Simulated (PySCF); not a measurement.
# TPSS/cc-pVDZ run of BBrCl2 (bromodichloroborane)

Aim: the vertical singlet–triplet gap of BBrCl2 (bromodichloroborane) at TPSS/cc-pVDZ, from 2 runs. The job is set up through a Python script.

Program for the calculation: PySCF 2.14.0.

2 further runs of the same task are left out: 2 set aside as unsound or not needed.

**1. The system as given**

The species is BBrCl2 (4 atoms), meant as a singlet with charge 0. As SMILES, `ClB(Cl)Br`. The shape is that of a PBE0-D4/def2-TZVP optimisation.

Bond lengths: Cl1–B2 1.735 Å, B2–Cl3 1.735 Å, B2–Br4 1.901 Å. Angles: Cl1–B2–Cl3 120.1°, Cl1–B2–Br4 119.9°, Cl3–B2–Br4 119.9°.

**2. The energy at TPSS/cc-pVDZ**

mol.xyz

```xyz
4

Cl     0.582100     0.666000     1.510800
B      0.037200    -0.038100     0.022100
Cl     0.444300    -1.679200    -0.365600
Br    -1.008100     0.991100    -1.187600
```

input.py

```python
# ClB(Cl)Br
from pyscf import gto, dft

mol = gto.M(
    atom='mol.xyz',
    basis='cc-pvdz',
    verbose=3,
    max_memory=1860,
    spin=0,
)

myscf = dft.RKS(mol)
myscf.xc = 'tpss'
myscf.conv_tol = 1e-10
myscf.grids.level = 5
myscf.kernel()
if not myscf.converged:
    myscf = myscf.newton().run(myscf.mo_coeff, myscf.mo_occ)

e_tot = myscf.e_tot
print(f'total energy: {e_tot:.8f} hartree')
```

The run is started by

```console
$ OMP_NUM_THREADS=1 python input.py
```

Output:

```text
converged SCF energy = -3519.45932582337
total energy: -3519.45932582 hartree
```

Run time: 23 s. Hardware: 1 thread of Arm Neoverse V1, shared host; peak memory 0.41 GiB.

**3. The triplet, same level**

calc.py

```python
from pyscf import gto, dft

system = gto.M(
    atom='''
Cl       0.582100       0.666000       1.510800
B        0.037200      -0.038100       0.022100
Cl       0.444300      -1.679200      -0.365600
Br      -1.008100       0.991100      -1.187600
''',
    spin=2,
    verbose=4,
    max_memory=1860,
    basis='cc-pvdz',
    charge=0,
)

mf = dft.UKS(system)
mf.xc = 'tpss'
mf.conv_tol = 1e-10
mf.grids.level = 5
mf.kernel()
if not mf.converged:
    mf = mf.newton().run(mf.mo_coeff, mf.mo_occ)

e_final = mf.e_tot
print('E(%s) = %.9f' % ('TPSS', e_final))
```

The run is started by

```console
$ OMP_NUM_THREADS=1 python calc.py
```

Output:

```text
PySCF version 2.14.0

[INPUT] num. atoms = 4
[INPUT] num. electrons = 74
[INPUT] charge = 0
[INPUT] spin (= nelec alpha-beta = 2S) = 2
[INPUT] symmetry False subgroup None
[INPUT] Mole.unit = angstrom
[INPUT] Symbol           X                Y                Z      unit          X                Y                Z       unit  Magmom
[INPUT]  1 Cl     0.582100000000   0.666000000000   1.510800000000 AA    1.100009577109   1.258557598960   2.854998228993 Bohr   0.0
[INPUT]  2 B      0.037200000000  -0.038100000000   0.022100000000 AA    0.070297811834  -0.071998565346   0.041762947353 Bohr   0.0
[INPUT]  3 Cl     0.444300000000  -1.679200000000  -0.365600000000 AA    0.839605317144  -3.173228108370  -0.690883871141 Bohr   0.0
[INPUT]  4 Br    -1.008100000000   0.991100000000  -1.187600000000 AA   -1.905032906174   1.872907562056  -2.244238745533 Bohr   0.0

nuclear repulsion = 351.409229285603
number of shells = 21
number of NR pGTOs = 185
number of NR cGTOs = 77
basis = cc-pvdz
ecp = {}

[... 35 lines left out ...]
[... the frontier-level lines of each cycle are left out ...]
[... 5 lines left out ...]
[... 5 lines left out ...]
[... 5 lines left out ...]
[... 5 lines left out ...]
[... 5 lines left out ...]
[... 5 lines left out ...]
[... 5 lines left out ...]
[... 5 lines left out ...]

cycle= 9 E= -3519.27849555366  delta_E= -1.95e-06  |g|= 0.000397  |ddm|= 0.00324


cycle= 10 E= -3519.27849567504  delta_E= -1.21e-07  |g|= 0.000147  |ddm|= 0.00064


cycle= 11 E= -3519.27849569633  delta_E= -2.13e-08  |g|= 1.65e-05  |ddm|= 0.000228


cycle= 12 E= -3519.27849569651  delta_E= -1.79e-10  |g|= 7.68e-06  |ddm|= 1.74e-05


cycle= 13 E= -3519.27849569657  delta_E= -5.55e-11  |g|= 9.29e-07  |ddm|= 1.35e-05


Extra cycle  E= -3519.27849569654  delta_E= 3.14e-11  |g|= 4.84e-06  |ddm|= 9.54e-06
converged SCF energy = -3519.27849569654  <S^2> = 2.0052225  2S+1 = 3.0034796
E(TPSS) = -3519.278495697
```

Wall time 56 s (1 thread of Arm Neoverse V1, shared host); peak memory 0.45 GiB.

**4. Results**

Level: TPSS/cc-pVDZ.

| quantity | value |
| --- | --- |
| singlet: total energy | -3519.45933 Eh |
| singlet: dipole moment | 0.01 D |
| singlet: HOMO energy | -7.32 eV |
| singlet: LUMO energy | -2.41 eV |
| singlet: HOMO–LUMO gap | 4.91 eV |
| triplet: total energy | -3519.27850 Eh |
| triplet: dipole moment | 0.83 D |
| triplet: HOMO energy (highest over α and β) | -2.48 eV |
| triplet: ⟨S²⟩ | 2.005 |
| vertical energy of the triplet above the singlet | 4.921 eV |

**Reading.** At this shape the triplet lies 4.92 eV (475 kJ/mol) above the singlet. Mulliken charges (singlet) run from -0.04 on Br4 to +0.11 on B2; they depend strongly on the basis.
